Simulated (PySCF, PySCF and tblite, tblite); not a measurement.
# C2H3FO3Si: a path driven as a shift of bonds, and NMR exchange

Aim: the barrier and rate of a shift of bonds in C2H3FO3Si (`O=C1OC[Si@@H](F)O1`), and what it does to NMR lines.

Computed with tblite 0.8.0 (tight binding) and PySCF 2.14.0 (DFT, with response routines of our own); each step states its level. Atoms count from 0 throughout.

### Step 1. The starting structure

10 atoms, charge 0, multiplicity 1; geometry from: force field or distance geometry start.

Bonds of the start (Å): C1–O2 1.35, C1–O6 1.39, C3–H7 1.10, C3–H8 1.09, C3–Si4 1.89, O0–C1 1.30, O2–C3 1.40, Si4–F5 1.68, Si4–H9 1.46, Si4–O6 1.74.

### Step 2. GFN2-xTB relaxation, start minimum

The job: settings as JSON, then the geometry in Å.

```
{"job": {"xc": "GFN2-xTB", "basis": "xTB", "kind": "relax"}, "charge": 0, "multiplicity": 1}
O      2.772800    -0.390900     0.227700
C      1.531100    -0.314200    -0.147400
O      0.946900     0.862100    -0.452400
C     -0.340800     1.066400     0.057900
Si    -0.906600    -0.741800     0.054700
F     -1.926300    -1.057100    -1.240000
O      0.676100    -1.399100    -0.260800
H     -0.384800     1.508700     1.063200
H     -0.928700     1.615700    -0.683200
H     -1.430800    -1.145100     1.357800
```

The run is started by

```bash
> OMP_NUM_THREADS=1 python ens_run.py task.json out
```

One launch serves the whole session.

What it wrote:

```text
step      E/eV     max force
  0    -668.23803    7.306
  1    -668.72228    7.922
  2    -669.03091    2.010
  3    -669.13210    1.261
  4    -669.22409    0.672
  5    -669.25083    0.541
  6    -669.28653    0.422
  7    -669.30744    0.530
  8    -669.34980    0.576
  9    -669.37556    0.482
 10    -669.39771    0.402
 11    -669.41298    0.440
 12    -669.43263    0.530
 13    -669.44819    0.396
 14    -669.45678    0.221
 15    -669.46078    0.189
 16    -669.46528    0.183
 17    -669.47087    0.218
 18    -669.47644    0.227
 19    -669.48137    0.232
 20    -669.48566    0.261
 21    -669.48835    0.251
 22    -669.49020    0.092
 23    -669.49119    0.082
 24    -669.49207    0.070
 25    -669.49245    0.061
 26    -669.49269    0.024
 27    -669.49276    0.022
 28    -669.49281    0.022
 29    -669.49286    0.021
 30    -669.49290    0.020
 31    -669.49294    0.020
 32    -669.49299    0.020
 33    -669.49303    0.019
 34    -669.49307    0.024
 35    -669.49311    0.023
 36    -669.49314    0.015
 37    -669.49318    0.019
 38    -669.49321    0.021
 39    -669.49324    0.021
 40    -669.49326    0.018
 41    -669.49328    0.014
 42    -669.49331    0.013
 43    -669.49333    0.014
 44    -669.49335    0.017
 45    -669.49337    0.014
 46    -669.49340    0.013
 47    -669.49341    0.009
 48    -669.49342    0.007
 49    -669.49342    0.005
 50    -669.49342    0.004
 51    -669.49343    0.004
 52    -669.49343    0.004
 53    -669.49343    0.004
 54    -669.49343    0.004
 55    -669.49344    0.006
 56    -669.49344    0.008
 57    -669.49344    0.007
 58    -669.49344    0.002
```

Relaxing gained 1.255 eV and moved the atoms by 0.26 Å on average (rms).

### Step 3. Relaxed scan, to the middle

The job: settings as JSON, then the geometry in Å.

```
{"job": {"xc": "GFN2-xTB", "basis": "xTB", "coordinate": [["d", [4, 6], 1], ["d", [4, 0], -1]], "kind": "drive"}, "charge": 0, "multiplicity": 1}
O      2.700429    -0.520608    -0.239411
C      1.545458    -0.283206    -0.130357
O      1.056228     0.948232    -0.048522
C     -0.365029     1.066018     0.063435
Si    -0.937452    -0.754901     0.120508
F     -1.782879    -1.155391    -1.175394
O      0.605018    -1.259033    -0.067521
H     -0.570779     1.658885     0.955349
H     -0.720112     1.625729    -0.806177
H     -1.522000    -1.321071     1.305561
```

What it wrote:

```text
point  coordinate     E/eV
  0     -1.945     -669.43268
  1     -1.780     -669.24616
  2     -1.629     -669.04685
  3     -1.477     -668.83278
  4     -1.323     -668.60822
  5     -1.166     -668.37657
  6     -1.009     -668.14839
  7     -0.856     -667.92416
  8     -0.706     -667.68841
  9     -0.553     -667.43350
 10     -0.393     -667.16698
 11     -0.222     -666.91220
 12     -0.036     -666.71821
```

The highest point is number 12, 62.6 kcal/mol above the first.

### Step 4. Relaxed scan, from the middle, back

The job: settings as JSON, then the geometry in Å.

```
{"job": {"xc": "GFN2-xTB", "basis": "xTB", "coordinate": [["d", [4, 6], 1], ["d", [4, 0], -1]], "kind": "drive"}, "charge": 0, "multiplicity": 1}
O      1.352218    -0.712190     0.888531
C      1.260359    -0.262243    -0.266889
O      1.142997     1.073061    -0.406302
C     -0.242481     1.130999     0.014585
Si    -0.608640    -0.764696     0.263328
F     -1.806573    -1.109995    -0.762085
O      0.789870    -0.997495    -1.179757
H     -0.300713     1.760071     0.905308
H     -0.827880     1.582488    -0.792686
H     -0.727394    -1.709687     1.326867
```

What it wrote:

```text
point  coordinate     E/eV
  0     -0.258     -666.96128
  1     -0.422     -667.21372
  2     -0.576     -667.47174
  3     -0.724     -667.71688
  4     -0.870     -667.94478
  5     -1.018     -668.16113
  6     -1.172     -668.38467
  7     -1.324     -668.60979
```

### Step 5. Relaxed scan, from the middle, on

job is that of step 4.

What it wrote:

```text
point  coordinate     E/eV
  0      0.139     -666.67795
  1      0.358     -666.88373
  2      0.537     -667.18322
  3      0.701     -667.48753
  4      0.856     -667.77066
  5      1.008     -668.02593
  6      1.166     -668.27466
  7      1.327     -668.52341
```

### Step 6. Nudged elastic band, leg 1

The job: settings as JSON, then the geometry in Å.

```
{"job": {"xc": "GFN2-xTB", "basis": "xTB", "kind": "neb"}, "charge": 0, "multiplicity": 1}
O      2.706073    -0.543394    -0.209909
C      1.551711    -0.297554    -0.113991
O      1.070727     0.937200    -0.033299
C     -0.350868     1.065421     0.061787
Si    -0.937489    -0.751323     0.104799
F     -1.769987    -1.140053    -1.202970
O      0.603242    -1.266437    -0.066430
H     -0.563026     1.656180     0.953584
H     -0.691561     1.631243    -0.809672
H     -1.540454    -1.317434     1.280557
```

What it wrote:

```text
image   E - E0 / eV
  0       0.0000
  1       0.2739
  2       1.1734
  3       2.8221
  4       1.1101
  5       0.2250
  6       0.0000
```

The highest point is number 3, 65.1 kcal/mol above the first.

### Step 7. Saddle search, leg 1

The job: settings as JSON, then the geometry in Å.

```
{"job": {"xc": "GFN2-xTB", "basis": "xTB", "kind": "saddle"}, "charge": 0, "multiplicity": 1}
O      1.308777    -0.802461     0.836135
C      1.247498    -0.273298    -0.308490
O      1.164351     1.072945    -0.342635
C     -0.232050     1.129519     0.034466
Si    -0.612691    -0.761159     0.280850
F     -1.727544    -1.191623    -0.796592
O      0.802119    -0.931602    -1.264146
H     -0.316130     1.761126     0.920240
H     -0.793981     1.574693    -0.792913
H     -0.840349    -1.578140     1.433086
```

What it wrote:

```text
step      E/eV     max force
  0    -666.67136   0.0295
  1    -666.67159   0.0051
  2    -666.67159   0.0000
lowest wavenumbers (cm-1): -400.4 122.0 185.9 254.9 260.1 435.8
```

Point group C1; 1 imaginary mode, 400i cm⁻¹, carried by O6, O0, Si4. Steps downhill from it reached both ends.

### Step 8. DFT refinement, start: PBE0-D3(BJ)/def2-SVP

The job: settings as JSON, then the geometry in Å.

```
{"job": {"xc": "PBE0", "basis": "def2-SVP", "kind": "refine"}, "charge": 0, "multiplicity": 1}
O      2.700429    -0.520608    -0.239411
C      1.545458    -0.283206    -0.130357
O      1.056228     0.948232    -0.048522
C     -0.365029     1.066018     0.063435
Si    -0.937452    -0.754901     0.120508
F     -1.782879    -1.155391    -1.175394
O      0.605018    -1.259033    -0.067521
H     -0.570779     1.658885     0.955349
H     -0.720112     1.625729    -0.806177
H     -1.522000    -1.321071     1.305561
```

What it wrote:

```text
step      E/eV     max force
  0    -18835.68987   1.2689
  1    -18835.77941   0.4134
  2    -18835.78329   0.3030
  3    -18835.78768   0.1476
  4    -18835.78840   0.0311
  5    -18835.78869   0.0179
  6    -18835.78870   0.0092
```

Run time: 61 s. Hardware: 1 thread of Intel Xeon Platinum 8375C at 2.90GHz, shared host; peak memory 0.57 GiB.

The energy fell by 0.099 eV, and the atoms moved 0.07 Å (root mean square).

DFT refinement, saddle of leg 1: PBE0-D3(BJ)/def2-SVP:

The job: settings as JSON, then the geometry in Å.

```
{"job": {"xc": "PBE0", "basis": "def2-SVP", "kind": "refine"}, "charge": 0, "multiplicity": 1}
O      1.309299    -0.808008     0.831994
C      1.247863    -0.272739    -0.308869
O      1.165704     1.073047    -0.338755
C     -0.232304     1.128615     0.034751
Si    -0.611795    -0.764486     0.273117
F     -1.727018    -1.206666    -0.797784
O      0.798422    -0.927416    -1.266801
H     -0.320036     1.755852     0.923543
H     -0.788690     1.582580    -0.791399
H     -0.841444    -1.560779     1.440202
```

What it wrote:

```text
step      E/eV     max force
  0    -18832.61158   1.1843
  1    -18832.71212   0.4454
  2    -18832.72385   0.1940
  3    -18832.72712   0.0832
  4    -18832.72707   0.0717
  5    -18832.72750   0.0131
```

It took 54 s on 1 thread of Intel Xeon Platinum 8375C at 2.90GHz, shared host; peak memory 0.57 GiB.

Gain 0.116 eV; displacement 0.07 Å root mean square.

### Step 9. Shieldings, start: PBE0/pcSseg-1

The job: settings as JSON, then the geometry in Å.

```
{"job": {"kind": "nmr", "xc": "PBE0", "basis": "pcSseg-1", "pop": false}, "charge": 0, "multiplicity": 1}
O      2.742639    -0.498563    -0.273395
C      1.583346    -0.299611    -0.140055
O      1.048557     0.942494    -0.138498
C     -0.357150     1.058839     0.066218
Si    -0.929776    -0.732739     0.115829
F     -1.758249    -1.158925    -1.199584
O      0.655019    -1.277073     0.031927
H     -0.541579     1.618409     0.997820
H     -0.792002     1.634228    -0.766312
H     -1.641923    -1.282403     1.283522
```

What it wrote:

```text
coarse grid: 10000 points
cycle   1  E = -692.2380679135  dE =  1.353e+00  |g| = 1.148e+00  |ddm| = 2.996e+00
cycle   2  E = -691.7855260200  dE =  4.525e-01  |g| = 1.978e+00  |ddm| = 1.809e+00
cycle   3  E = -692.4539837580  dE = -6.685e-01  |g| = 3.037e-01  |ddm| = 1.265e+00
cycle   4  E = -692.4698865992  dE = -1.590e-02  |g| = 8.642e-02  |ddm| = 2.195e-01
cycle   5  E = -692.4710781856  dE = -1.192e-03  |g| = 1.466e-02  |ddm| = 4.471e-02
cycle   6  E = -692.4711207683  dE = -4.258e-05  |g| = 5.566e-03  |ddm| = 1.349e-02
cycle   7  E = -692.4711267308  dE = -5.963e-06  |g| = 1.234e-03  |ddm| = 3.695e-03
final grid: 95688 points
cycle   8  E = -692.5482838397  dE = -1.333e-05  |g| = 1.253e-02  |ddm| = 1.605e-02
cycle   9  E = -692.5482480392  dE =  3.580e-05  |g| = 1.895e-02  |ddm| = 1.616e-02
cycle  10  E = -692.5483097480  dE = -6.171e-05  |g| = 2.085e-03  |ddm| = 1.028e-02
cycle  11  E = -692.5483105084  dE = -7.603e-07  |g| = 2.531e-04  |ddm| = 1.195e-03
cycle  12  E = -692.5483105184  dE = -1.004e-08  |g| = 8.040e-05  |ddm| = 1.826e-04
cycle  13  E = -692.5483105198  dE = -1.379e-09  |g| = 1.926e-05  |ddm| = 6.868e-05
cycle  14  E = -692.5483105199  dE = -7.776e-11  |g| = 6.193e-06  |ddm| = 1.625e-05
converged SCF energy = -692.5483105199

GIAO shielding tensors (ppm)
atom      isotropic    diamagn.    paramagn.     s11        s22        s33       span
  0 O        7.081     396.443    -389.362   -154.046   -116.432    291.721    445.766
  1 C       31.231     246.994    -215.763    -63.294     34.532    122.456    185.749
  2 O      184.823     396.403    -211.580     40.458    213.282    300.728    260.271
  3 C      128.642     253.821    -125.179    103.127    106.906    175.893     72.766
  4 Si     351.523     878.406    -526.883    311.402    363.928    379.238     67.836
  5 F      324.928     468.114    -143.186    249.388    351.865    373.532    124.144
  6 O      152.794     397.862    -245.068     66.797    139.828    251.756    184.959
  7 H       27.562      29.565      -2.003     23.448     25.852     33.387      9.939
  8 H       27.377      29.586      -2.209     23.804     25.607     32.721      8.917
  9 H       25.970      27.814      -1.844     22.296     23.763     31.852      9.556
```

Wall time 14 s (1 thread of Intel Xeon Platinum 8375C at 2.90GHz, shared host); peak memory 0.68 GiB.

In short: HOMO -8.83 eV, LUMO -0.20 eV; dipole 5.24 D.

### Step 10. Shieldings, saddle of leg 1: PBE0/pcSseg-1

The job: settings as JSON, then the geometry in Å.

```
{"job": {"kind": "nmr", "xc": "PBE0", "basis": "pcSseg-1", "pop": false}, "charge": 0, "multiplicity": 1}
O      1.306610    -0.806712     0.811460
C      1.292355    -0.246369    -0.338755
O      1.198114     1.089952    -0.360647
C     -0.228661     1.118779     0.043564
Si    -0.561067    -0.797597     0.231353
F     -1.726108    -1.287711    -0.777340
O      0.810597    -0.906337    -1.299380
H     -0.317401     1.703423     0.970933
H     -0.803887     1.592402    -0.764970
H     -0.970553    -1.459831     1.483781
```

What it wrote:

```text
coarse grid: 10000 points
cycle   1  E = -692.1153458524  dE =  1.527e+00  |g| = 1.172e+00  |ddm| = 3.034e+00
cycle   2  E = -691.7502047260  dE =  3.651e-01  |g| = 1.895e+00  |ddm| = 1.850e+00
cycle   3  E = -692.3559170359  dE = -6.057e-01  |g| = 1.129e-01  |ddm| = 1.205e+00
cycle   4  E = -692.3571547952  dE = -1.238e-03  |g| = 8.492e-02  |ddm| = 1.476e-01
cycle   5  E = -692.3583527253  dE = -1.198e-03  |g| = 2.015e-02  |ddm| = 5.922e-02
cycle   6  E = -692.3584180391  dE = -6.531e-05  |g| = 7.775e-03  |ddm| = 1.663e-02
cycle   7  E = -692.3584282199  dE = -1.018e-05  |g| = 2.034e-03  |ddm| = 5.482e-03
cycle   8  E = -692.3584289787  dE = -7.587e-07  |g| = 4.150e-04  |ddm| = 1.540e-03
final grid: 95688 points
cycle   9  E = -692.4354057908  dE = -1.233e-05  |g| = 1.306e-02  |ddm| = 1.854e-02
cycle  10  E = -692.4353691081  dE =  3.668e-05  |g| = 1.935e-02  |ddm| = 1.758e-02
cycle  11  E = -692.4354350678  dE = -6.596e-05  |g| = 7.321e-04  |ddm| = 1.077e-02
cycle  12  E = -692.4354351410  dE = -7.325e-08  |g| = 3.519e-04  |ddm| = 5.918e-04
cycle  13  E = -692.4354351617  dE = -2.068e-08  |g| = 1.141e-04  |ddm| = 2.634e-04
cycle  14  E = -692.4354351640  dE = -2.279e-09  |g| = 3.828e-05  |ddm| = 9.223e-05
cycle  15  E = -692.4354351642  dE = -2.422e-10  |g| = 1.232e-05  |ddm| = 2.915e-05
converged SCF energy = -692.4354351642

GIAO shielding tensors (ppm)
atom      isotropic    diamagn.    paramagn.     s11        s22        s33       span
  0 O       -1.073     404.705    -405.779   -183.432     43.523    136.690    320.121
  1 C      -14.569     259.198    -273.767    -70.901    -35.870     63.064    133.965
  2 O      196.202     399.887    -203.685    125.250    206.135    257.223    131.973
  3 C       91.860     255.888    -164.028     43.543     69.926    162.110    118.567
  4 Si     449.902     874.356    -424.454    334.929    496.890    517.887    182.958
  5 F      242.956     469.222    -226.267     89.302    273.255    366.310    277.008
  6 O      -25.525     404.705    -430.230   -260.308      7.688    176.046    436.353
  7 H       26.344      30.044      -3.701     23.004     24.911     31.115      8.111
  8 H       26.233      30.193      -3.960     22.764     25.184     30.751      7.988
  9 H       26.031      27.060      -1.028     21.636     24.734     31.724     10.088
```

It took 15 s on 1 thread of Intel Xeon Platinum 8375C at 2.90GHz, shared host; peak memory 0.72 GiB.

In short: HOMO -8.65 eV, LUMO -2.19 eV; dipole 2.62 D.

### Step 11. Barriers, rates and exchange

The job: settings as JSON, then the geometry in Å.

```
{"job": {"smiles": "O=C1OC[SiH](F)O1", "charge": 0, "mult": 1, "motion": "shift", "what": "1,3-shift across a carboxyl group", "atoms": [4, 6, 0], "drives": [{"terms": [["d", [4, 6], 1], ["d", [4, 0], -1]], "neg": true, "n": 14}], "study": "path", "level": {"kind": "nmr", "xc": "PBE0", "basis": "pcSseg-1"}, "fields": [90, 250, 360], "first": 1, "seed": 242, "refine": {"xc": "PBE0", "basis": "def2-SVP"}, "kind": "path"}, "charge": 0, "multiplicity": 1}
O      2.700429    -0.520608    -0.239411
C      1.545458    -0.283206    -0.130357
O      1.056228     0.948232    -0.048522
C     -0.365029     1.066018     0.063435
Si    -0.937452    -0.754901     0.120508
F     -1.782879    -1.155391    -1.175394
O      0.605018    -1.259033    -0.067521
H     -0.570779     1.658885     0.955349
H     -0.720112     1.625729    -0.806177
H     -1.522000    -1.321071     1.305561
```

What it wrote:

```text
stationary points (kcal/mol above the start)
  n  kind          group   xTB      DFT    lowest mode
  0  minimum      C1       0.00     0.00      91.0
  1  saddle       C1      65.07    70.75    -400.4
  2  minimum      C1       0.00     0.00      90.8

GFN2-xTB energies: T/K, barrier G, reaction G (kcal/mol), k forward, k back (1/s)
 150.00    64.35    -0.00   1.09e-81   1.09e-81
 200.00    64.42    -0.00   3.33e-58   3.33e-58
 250.00    64.51    -0.00   4.25e-44   4.25e-44
 298.15    64.59    -0.00   5.63e-35   5.62e-35
 350.00    64.69    -0.00   5.92e-28   5.92e-28
 400.00    64.79    -0.00   6.67e-23   6.67e-23
 500.00    65.01     0.00   8.02e-16   8.02e-16

PBE0-D3(BJ)/def2-SVP energies: T/K, barrier G, reaction G (kcal/mol), k forward, k back (1/s)
 150.00    69.87    -0.00   9.94e-90   9.94e-90
 200.00    69.94    -0.00    3.1e-64   3.09e-64
 250.00    70.02    -0.00   6.36e-49   6.36e-49
 298.15    70.11    -0.00   5.06e-39   5.06e-39
 350.00    70.21    -0.00   2.12e-31   2.12e-31
 400.00    70.31    -0.00   6.44e-26   6.44e-26
 500.00    70.53     0.00    3.1e-18    3.1e-18

PBE0/pcSseg-1 + D3(BJ) energies: T/K, barrier G, reaction G (kcal/mol), k forward, k back (1/s)
 150.00    70.03    -0.00   5.78e-90   5.77e-90
 200.00    70.11    -0.00   2.06e-64   2.06e-64
 250.00    70.19    -0.00   4.59e-49   4.59e-49
 298.15    70.27    -0.00   3.85e-39   3.85e-39
 350.00    70.37    -0.00   1.68e-31   1.68e-31
 400.00    70.47    -0.00   5.25e-26   5.25e-26
 500.00    70.69     0.00   2.63e-18   2.63e-18
```

Barriers by level (kcal/mol; entropies in cal/(mol K)). Zero-point and thermal terms come from xTB in every row. ΔG‡ leaves symmetry out; the rate counts equivalent paths (a factor of 2); effective ΔG‡, where given, is the barrier that would give that rate by Eyring's equation alone:

| level | ΔE‡ | with zero-point | ΔH‡ | ΔS‡ | ΔG‡ (298 K) | ΔE of reaction | k at 298 K (1/s) | effective ΔG‡ |
| --- | --- | --- | --- | --- | --- | --- | --- | --- |
| GFN2-xTB | 65.07 | 64.18 | 63.93 | -2.2 | 64.59 | 0.00 | 5.6e-35 | 64.18 |
| PBE0-D3(BJ)/def2-SVP | 70.59 | 69.70 | 69.45 | -2.2 | 70.11 | 0.00 | 5.1e-39 | 69.70 |
| PBE0/pcSseg-1 + D3(BJ) | 70.75 | 69.86 | 69.61 | -2.2 | 70.27 | 0.00 | 3.8e-39 | 69.86 |

Sites that the driver pairs across this motion, and where their lines would merge (no couplings; faster rotations or exchange between molecules can average them sooner):

| nucleus | sites: shielding (ppm) | proton frequency (MHz) | spread (Hz) | coalescence (K) | lines at 298 K |
| --- | --- | --- | --- | --- | --- |
| ¹⁷O | O0: 7.1; O6: 152.8 | 90 | 1778 | above 800 | 2 |
| ¹⁷O | O0: 7.1; O6: 152.8 | 250 | 4940 | above 800 | 2 |
| ¹⁷O | O0: 7.1; O6: 152.8 | 360 | 7114 | above 800 | 2 |

Lines of quadrupolar nuclei are broad, so their coalescence could hardly be seen.

### Step 12. What came out

```
                        quantity                               value
barrier (PBE0/pcSseg-1 + D3(BJ))  ΔE‡ 70.8, ΔG‡(298 K) 70.3 kcal/mol
              barrier (GFN2-xTB)                   ΔE‡ 65.1 kcal/mol
                   rate at 298 K                         3.8e-39 s⁻¹
                 end of the path   the start, renumbered or mirrored
```

In words: The barrier is 70.8 kcal/mol at the DFT level (xTB: 65.1); with thermal terms and the count of paths the DFT value gives a rate of 3.8e-39 s⁻¹ at 298 K. An error of 1.4 kcal/mol changes that rate tenfold.
